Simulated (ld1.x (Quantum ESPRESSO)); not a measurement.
# Ra: generating and testing a PAW potential

Task: generate the file, and judge it by its errors in other configurations, its logarithmic derivatives, its ghosts and its cutoff.

Method: ld1.x (Quantum ESPRESSO) 7.5, PBE, scalar-relativistic.

**1. Settings**

Typed settings, in words:

```
element                 : radium (Ra, Z = 88)
type                    : PAW
frozen core             : [Xe] 4f14 5d10
valence charge          : 10
reference configuration : 6s2 6p6 6d0 7s2 7p0
partial waves           : 6s (bound): rcut 2.90, rcutus 3.20 bohr; 7s (bound): rcut 2.90, rcutus 3.20 bohr; 6p (bound): rcut 2.75, rcutus 3.65 bohr; 7p (bound, empty): rcut 2.75, rcutus 3.65 bohr; 6d (bound, empty): rcut 3.05, rcutus 3.90 bohr; 6d channel at 4.95 Ry: rcut 3.05, rcutus 3.90 bohr
local potential         : all-electron potential smoothed inside 2.40 bohr (lloc = -1)
core correction         : Bessel-smoothed model core, default radius (core density twice the valence density)
augmentation charge     : BESSEL, radius 2.90 bohr
```

The outer shells as boxes (Hund's rule for the drawing; the calculation is spin-unpolarised):

```
[Xe] core
4f [↑↓][↑↓][↑↓][↑↓][↑↓][↑↓][↑↓]
5d [↑↓][↑↓][↑↓][↑↓][↑↓]
6s [↑↓]
6p [↑↓][↑↓][↑↓]
6d [  ][  ][  ][  ][  ]
7s [↑↓]
7p [  ][  ][  ]
```

The nodes and maxima of the atom's own shells, from an earlier all-electron run, set the scale for the radii.

All-electron outer shells of the reference configuration (PBE, scalar-relativistic, ld1.x):

| shell | level (eV) | outermost node (bohr) | outermost maximum (bohr) |
| --- | --- | --- | --- |
| 5p | -159.62 | 0.43 | 0.77 |
| 5d | -69.20 | 0.46 | 0.88 |
| 6s | -34.97 | 0.86 | 1.53 |
| 6p | -16.58 | 0.98 | 1.84 |
| 7s | -3.28 | 2.00 | 4.10 |
| 6d | -1.31 | 1.22 | 3.03 |
| 7p | -1.01 | 2.56 | 5.74 |

**2. The generation run**

Ra.in

```
 &input
   title='Ra', zed=88., rel=1, dft='PBE', iswitch=3,
   config='[Rn] 6d0 7s2 7p0',
   nld=3, rlderiv=4.25, eminld=-5.0, emaxld=5.0, deld=0.02
 /
 &inputp
   pseudotype=3, lpaw=.true., tm=.true., lloc=-1, rcloc=2.40,
   nlcc=.true., new_core_ps=.true.,
   which_augfun='BESSEL', rmatch_augfun=2.90,
   file_pseudopw='Ra.UPF', file_wfcaegen='ae.wfc', file_wfcncgen='nc.wfc', file_beta='beta', file_chi='chi', file_wfcusgen='us.wfc'
 /
6
6S  1  0   2.00   0.00  2.90  3.20  0.0
7S  2  0   2.00   0.00  2.90  3.20  0.0
6P  2  1   6.00   0.00  2.75  3.65  0.0
7P  3  1   0.00   0.00  2.75  3.65  0.0
6D  3  2   0.00   0.00  3.05  3.90  0.0
6D  3  2   0.00   4.95  3.05  3.90  0.0
 &test
   configts(1)='6s2 6p6 6d0 7s2 7p0'
 /
```

Launch:

```bash
$ ld1.x < Ra.in > Ra.out
```

The output, Ra.out (without the banner and most projector matrices):

```text
     Program LD1 v.7.5
     --------------------------- All-electron run ----------------------------

     Ra
     scalar relativistic calculation

     atomic number is 88.00
     dft =PBE   lsd =0 sic =0 latt =0  beta=0.20 tr2=1.0E-14
     Exchange-correlation= PBE
                           (   1   4   3   4   0   0   0)
     mesh =1287 r(mesh) =  99.25211 a.u. xmin = -7.00 dx = 0.01250
     1 Ry =  13.60569312 eV, c = 137.03599908

     n l     nl                  e(Ry)          e(Ha)          e(eV)
     1 0     1S 1( 2.00)     -7661.8001     -3830.9000   -104244.1007
     2 0     2S 1( 2.00)     -1408.0449      -704.0224    -19157.4268
     2 1     2P 1( 6.00)     -1185.7713      -592.8857    -16133.2409
     3 0     3S 1( 2.00)      -349.2708      -174.6354     -4752.0714
     3 1     3P 1( 6.00)      -286.8596      -143.4298     -3902.9231
     4 0     4S 1( 2.00)       -85.6922       -42.8461     -1165.9011
     4 1     4P 1( 6.00)       -65.2820       -32.6410      -888.2063
     3 2     3D 1(10.00)      -229.1484      -114.5742     -3117.7227
     5 0     5S 1( 2.00)       -17.8199        -8.9100      -242.4524
     5 1     5P 1( 6.00)       -11.7318        -5.8659      -159.6188
     4 2     4D 1(10.00)       -43.5338       -21.7669      -592.3069
     6 0     6S 1( 2.00)        -2.5699        -1.2850       -34.9655
     5 2     5D 1(10.00)        -5.0862        -2.5431       -69.2018
     4 3     4F 1(14.00)       -20.0286       -10.0143      -272.5029
     6 1     6P 1( 6.00)        -1.2185        -0.6093       -16.5790
     6 2     6D 1( 0.00)        -0.0964        -0.0482        -1.3116
     7 0     7S 1( 2.00)        -0.2412        -0.1206        -3.2814
     7 1     7P 1( 0.00)        -0.0741        -0.0371        -1.0087

     final scf error:  9.0E-16 reached in  35 iterations

     Etot =  -49948.629694 Ry,  -24974.314847 Ha, -679585.727526 eV

     Ekin =   57794.692121 Ry,   28897.346060 Ha,  786336.845134 eV
     Encl = -125675.026770 Ry,  -62837.513385 Ha,-1709895.847462 eV
     Eh   =   18804.243937 Ry,    9402.121968 Ha,  255844.772416 eV
     Exc  =    -872.538981 Ry,    -436.269491 Ha,  -11871.497613 eV

     normalization and overlap integrals

     s(1S/1S) =  1.000000  <r> =   0.0145  <r2> =    0.0003  r(max) =   0.0087
     s(2S/2S) =  1.000000  <r> =   0.0612  <r2> =    0.0044  r(max) =   0.0516
     s(2P/2P) =  1.000000  <r> =   0.0564  <r2> =    0.0039  r(max) =   0.0438
     s(3S/3S) =  1.000000  <r> =   0.1578  <r2> =    0.0285  r(max) =   0.1455
     s(3P/3P) =  1.000000  <r> =   0.1611  <r2> =    0.0301  r(max) =   0.1474
     s(4S/4S) =  1.000000  <r> =   0.3438  <r2> =    0.1333  r(max) =   0.3239
     s(4P/4P) =  1.000000  <r> =   0.3687  <r2> =    0.1543  r(max) =   0.3448
     s(3D/3D) =  1.000000  <r> =   0.1463  <r2> =    0.0250  r(max) =   0.1207
     s(5S/5S) =  1.000000  <r> =   0.7314  <r2> =    0.5980  r(max) =   0.6857
     s(5P/5P) =  1.000000  <r> =   0.8256  <r2> =    0.7653  r(max) =   0.7673
     s(4D/4D) =  1.000000  <r> =   0.3842  <r2> =    0.1700  r(max) =   0.3491
     s(6S/6S) =  1.000000  <r> =   1.6739  <r2> =    3.1346  r(max) =   1.5260
     s(5D/5D) =  1.000000  <r> =   0.9957  <r2> =    1.1296  r(max) =   0.8804
     s(4F/4F) =  1.000000  <r> =   0.3877  <r2> =    0.1772  r(max) =   0.3081
     s(6P/6P) =  1.000000  <r> =   2.0958  <r2> =    4.9617  r(max) =   1.8407
     s(6D/6D) =  1.000000  <r> =   4.3018  <r2> =   22.5470  r(max) =   3.0349
     s(7S/7S) =  1.000000  <r> =   4.7377  <r2> =   25.3693  r(max) =   4.0966
     s(7P/7P) =  1.000000  <r> =   6.9204  <r2> =   54.6808  r(max) =   5.7412

     ------------------------ End of All-electron run ------------------------

     --------------------- Generating PAW atomic setup --------------------

      Generating local potential from pseudized AE potential:
      Matching radius rcloc =   2.4000

      Local pseudo, rcloc= 2.393 Estimated cut-off energy=     4.38 Ry

      Computing core charge for nlcc:

       r > 1.35 : true rho core
      Core charge pseudized with two Bessel functions
      Integrated core pseudo-charge :  23.50
      Wfc-us  6S rcutus= 3.231  Estimated cut-off energy=     5.59 Ry
      Wfc-us  7S rcutus= 3.231  Estimated cut-off energy=    11.35 Ry
      Wfc-us  6P rcutus= 3.661  Estimated cut-off energy=     6.51 Ry
      Wfc-us  7P rcutus= 3.661  Estimated cut-off energy=    12.17 Ry
      Wfc-us  6D rcutus= 3.946  Estimated cut-off energy=     7.26 Ry
      Wfc-us  6D rcutus= 3.946  Estimated cut-off energy=    12.96 Ry

     Required augmentation: BESSEL   radius:    2.900000
     Suggested rho cutoff for augmentation:  11.62 Ry

     Estimated PAW energy = -910.797071 Ryd

     The PAW screened D coefficients
     2.19393     3.28762     0.00000     0.00000     0.00000     0.00000
     3.28762     2.86503     0.00000     0.00000     0.00000     0.00000
     0.00000     0.00000     0.05463     0.82949     0.00000     0.00000
     0.00000     0.00000     0.82949     0.68066     0.00000     0.00000
     0.00000     0.00000     0.00000     0.00000     0.08483     0.11727
     0.00000     0.00000     0.00000     0.00000     0.11727     0.54579

     The PAW descreened D coefficients (US)
     2.50620     1.08812     0.00000     0.00000     0.00000     0.00000
     1.08812     0.46338     0.00000     0.00000     0.00000     0.00000
     0.00000     0.00000     1.96098    -0.22094     0.00000     0.00000
     0.00000     0.00000    -0.22094    -0.62219     0.00000     0.00000
     0.00000     0.00000     0.00000     0.00000     0.35949     0.48720
     0.00000     0.00000     0.00000     0.00000     0.48720     0.96979

     ------------------- End of pseudopotential generation -------------------

     [... the all-electron block is printed once more ...]


     Computing logarithmic derivative in   4.22675
     Computing logarithmic derivative in   4.22675
     Computing the partial wave expansion
     R is outside the sphere for l=    0 j= 0.00
     R is outside the sphere for l=    0 j= 0.00
     R is outside the sphere for l=    1 j= 0.00
     R is outside the sphere for l=    1 j= 0.00
     R is outside the sphere for l=    2 j= 0.00
     R is outside the sphere for l=    2 j= 0.00

     ---------------------- Testing the pseudopotential ----------------------

     Ra
     scalar relativistic calculation

     atomic number is 88.00   valence charge is 10.00
     dft = SLA  PW   PBX  PBC   lsd =0 sic =0 latt =0  beta=0.20 tr2=1.0E-14
     mesh =1287 r(mesh) =  99.25211 xmin = -7.00 dx = 0.01250

     n l     nl             e AE (Ry)        e PS (Ry)    De AE-PS (Ry)
     1 0     6S   1( 2.00)       -2.56992       -2.56988       -0.00004
     2 1     6P   1( 6.00)       -1.21853       -1.21850       -0.00003
     3 2     6D   1( 0.00)       -0.09640       -0.09639       -0.00001
     2 0     7S   1( 2.00)       -0.24118       -0.24117       -0.00000
     3 1     7P   1( 0.00)       -0.07414       -0.07413       -0.00000

     eps = 2.6E-15  iter =  9

     Etot =  -49948.629694 Ry,  -24974.314847 Ha, -679585.727526 eV
     Etotps =  -910.797068 Ry,    -455.398534 Ha,  -12392.025409 eV

     Ekin =     103.169846 Ry,      51.584923 Ha,    1403.697264 eV
     Encl =    -178.743241 Ry,     -89.371620 Ha,   -2431.925680 eV
     Ehrt =      37.315389 Ry,      18.657695 Ha,     507.701736 eV
     Ecxc =    -872.539063 Ry,    -436.269531 Ha,  -11871.498728 eV
     (Ecc =     -55.375461 Ry,     -27.687730 Ha,    -753.421527 eV)

     ---------------------- End of pseudopotential test ----------------------
```

Wall time 2.3 s (1 thread of Neoverse-V2, shared host). (Generation and the later configuration tests together.)

All-electron and pseudo partial waves u(r) = r·R(r), from the program's wave files:

```
r (bohr)    6s AE   6s PS    7s AE    7s PS
   0.195   0.1244  0.1902   0.0397   0.2396
   0.390  -0.0151  0.3693  -0.0076   0.4521
   0.585  -0.5078  0.5273  -0.1573   0.6147
   0.780  -0.2094  0.6559  -0.0498   0.7117
   0.975   0.3149  0.7491   0.1195   0.7366
   1.170   0.7042  0.8041   0.2262   0.6929
   1.365   0.8935  0.8209   0.2490   0.5920
   1.560   0.9282  0.8024   0.2068   0.4512
   1.755   0.8692  0.7540   0.1253   0.2902
   1.950   0.7638  0.6828   0.0256   0.1275
   2.145   0.6436  0.5970  -0.0772  -0.0222
   2.340   0.5264  0.5050  -0.1741  -0.1500
   2.535   0.4215  0.4142  -0.2599  -0.2527
   2.730   0.3321  0.3307  -0.3326  -0.3320
   2.925   0.2585  0.2585  -0.3920  -0.3925
   3.120   0.1994  0.1994  -0.4387  -0.4387
   3.315   0.1527  0.1527  -0.4739  -0.4739
   3.510   0.1164  0.1164  -0.4989  -0.4989
   3.705   0.0882  0.0882  -0.5153  -0.5153
   3.900   0.0667  0.0667  -0.5242  -0.5242
   4.095   0.0502  0.0502  -0.5268  -0.5268
   4.290   0.0378  0.0378  -0.5239  -0.5239
   4.485   0.0284  0.0284  -0.5165  -0.5165
   4.680   0.0212  0.0212  -0.5053  -0.5053
   4.875   0.0159  0.0159  -0.4911  -0.4911
   5.070   0.0118  0.0118  -0.4743  -0.4743
```

**3. Transferability test**

Ra.test.in

```
 &input
   title='Ra', zed=88., rel=1, dft='PBE', iswitch=2,
   config='[Rn] 6d0 7s2 7p0'
 /
 &test
   file_pseudo='Ra.UPF', nconf=8,
   configts(1)='6s2 6p6 6d0 7s2 7p0',
   configts(2)='6s2 6p6 6d0 7s1 7p0',
   configts(3)='6s2 6p6 6d0 7s0 7p0',
   configts(4)='6s2 6p6 6d0 7s1.5 7p0',
   configts(5)='6s2 6p6 6d0 7s0 7p2',
   configts(6)='6s2 6p6 6d1 7s0 7p0',
   configts(7)='6s1 6p6 6d0 7s2 7p0',
   configts(8)='6s2 6p6 6d1 7s1 7p0'
 /
```

Launch:

```bash
$ ld1.x < Ra.test.in > Ra.test.out
```

Ra.test.out, the pseudopotential blocks, shortened:

```text
     ---------------------- Testing the pseudopotential ----------------------

     Ra
     scalar relativistic calculation

     atomic number is 88.00   valence charge is 10.00
     dft =SLA  PW   PBX  PBC   lsd =0 sic =0 latt =0  beta=0.20 tr2=1.0E-14
     mesh =1287 r(mesh) =  99.25211 xmin = -7.00 dx = 0.01250

     n l     nl             e AE (Ry)        e PS (Ry)    De AE-PS (Ry)
     1 0     6S   1( 2.00)       -2.56992       -2.56988       -0.00004
     2 1     6P   1( 6.00)       -1.21853       -1.21850       -0.00003
     3 2     6D   1( 0.00)       -0.09640       -0.09639       -0.00001
     2 0     7S   1( 2.00)       -0.24118       -0.24117       -0.00000
     3 1     7P   1( 0.00)       -0.07414       -0.07413       -0.00000

     eps = 2.4E-15  iter =  9

     Etot =  -49948.629694 Ry,  -24974.314847 Ha, -679585.727526 eV
     Etotps =  -910.797068 Ry,    -455.398534 Ha,  -12392.025409 eV

     Ekin =     103.169846 Ry,      51.584923 Ha,    1403.697267 eV
     Encl =    -178.743241 Ry,     -89.371620 Ha,   -2431.925683 eV
     Ehrt =      37.315389 Ry,      18.657695 Ha,     507.701736 eV
     Ecxc =    -872.539063 Ry,    -436.269531 Ha,  -11871.498729 eV
     (Ecc =     -55.375461 Ry,     -27.687730 Ha,    -753.421527 eV)

     ---------------------- End of pseudopotential test ----------------------

     ---------------------- Testing the pseudopotential ----------------------

     Ra
     [...]
     n l     nl             e AE (Ry)        e PS (Ry)    De AE-PS (Ry)
     1 0     6S   1( 2.00)       -2.98740       -2.98738       -0.00002
     2 1     6P   1( 6.00)       -1.63136       -1.63223        0.00087
     3 2     6D   1( 0.00)       -0.44988       -0.45049        0.00061
     2 0     7S   1( 1.00)       -0.56642       -0.56534       -0.00108
     3 1     7P   1( 0.00)       -0.34223       -0.34317        0.00094

     eps = 1.5E-15  iter = 15

     Etot =  -49948.229465 Ry,  -24974.114732 Ha, -679580.282135 eV
     Etotps =  -910.397158 Ry,    -455.198579 Ha,  -12386.584348 eV
     dEtot_ae =       0.400229 Ry
     dEtot_ps =       0.399911 Ry,   Delta E=       0.000318 Ry

     [...]
     ---------------------- End of pseudopotential test ----------------------
```

6 tests gave no usable energy difference (6s2 6p6 6d0 7s0 7p0; 6s2 6p6 6d0 7s1.5 7p0; 6s2 6p6 6d0 7s0 7p2; 6s2 6p6 6d1 7s0 7p0; others); the test run stopped with "negative rho".

Excitation and ionisation energies from 6s2 6p6 6d0 7s2 7p0, with the error of the potential. The frozen-core shift comes from a second all-electron run, not shown, with the core orbitals held at their reference shape; it is that run's ΔE less the relaxed one.

```tsv
valence configuration	charge	ΔE all-electron (eV)	error AE − PS (meV)	frozen-core shift (meV)
6s2 6p6 6d0 7s1 7p0	+1	5.445	+4.3	+0.8
```

**4. Scattering by logarithmic derivatives**

Taken from the files of the generation run. The phase is arctan(r·u′/u) with u = r·R, unwrapped, with energies in Ry. A pole is an energy at which the radial function vanishes at the test radius. The pseudo phase is shifted by a multiple of π to meet the all-electron one at the reference energy. Levels narrower than the energy grid can be missing from the poles. Left out: p, where the overlap operator is not positive , so their phases aren't trusted. The last column is the largest difference on the grid between −1 and +1 Ry.

| channel | radius (bohr) | reference (Ry) | poles AE | poles PS | window around the reference with phases within 0.05 rad (Ry) | largest difference near zero (rad) |
| --- | --- | --- | --- | --- | --- | --- |
| s | 4.23 | -0.24 | -2.57, 0.70, 4.45 | -2.57, 0.70, 3.94 | below 2.0 | 0.001 |
| d | 4.23 | -0.10 | 0.32, 3.10 | 0.32, 3.08 | below 1.4 | 0.006 |

Phases (rad) along the scan:

```
E (Ry)    d AE    d PS    s AE    s PS
 -5.00   1.464   1.464   1.459   1.459
 -4.48   1.457   1.457   1.452   1.452
 -3.96   1.450   1.450   1.443   1.443
 -3.44   1.441   1.441   1.431   1.431
 -2.92   1.429   1.429   1.414   1.414
 -2.40   1.413   1.413  -1.732  -1.732
 -1.88   1.391   1.391  -1.769  -1.769
 -1.36   1.354   1.354  -1.823  -1.823
 -0.84   1.276   1.276  -1.955  -1.955
 -0.32   0.882   0.881  -2.819  -2.819
  0.20  -1.484  -1.484  -4.502  -4.502
  0.72  -1.750  -1.752  -4.716  -4.717
  1.24  -2.163  -2.186  -4.824  -4.827
  1.76  -4.191  -4.221  -4.976  -4.992
  2.28  -4.571  -4.577  -5.789  -6.125
  2.80  -4.675  -4.678  -7.511  -7.593
  3.32  -4.736  -4.739  -7.726  -7.766
  3.84  -4.795  -4.797  -7.802  -7.842
  4.36  -4.890  -4.892  -7.847  -7.907
  4.88  -5.265  -5.265  -7.884  -8.040
```

**5. Cutoff and ghost test in a Bessel basis**

This step uses the generator's waves and projectors in a separate script. Basis: spherical Bessel functions vanishing at 20 bohr, q² up to the cutoff; potential fixed at the reference.

No cutoffs are read. The overlap operator is not positive in p (lowest eigenvalue -0.244), so the test is not defined there. The ghost test is not conclusive.

**6. Outcome**

| quantity | value |
| --- | --- |
| cutoffs | not determined |
| bound ghosts | not determined |
| largest test error (AE − PS) | +4.3 meV, for 6s2 6p6 6d0 7s1 7p0 (6 tests unsolved) |
| largest phase difference near zero energy, channels read | 0.006 rad |
| lowest eigenvalue of the overlap (Bessel basis) | -0.244 (p) |

What this shows: The overlap operator is not positive definite in p, so a plane-wave run would break down once the basis is large enough. The worst unpolarised test, 6s2 6p6 6d0 7s1 7p0, is off by 4.3 meV on 5.4 eV; by total energies transferability rates as very good where solved. The test run broke off, so later configurations gave nothing; the verdict rests on few tests. No cutoffs are read. Ghosts could not be judged. Near zero energy the phases of the channels with partial waves that could be evaluated agree within 0.006 rad. All of this concerns the isolated atom, not yet a solid.
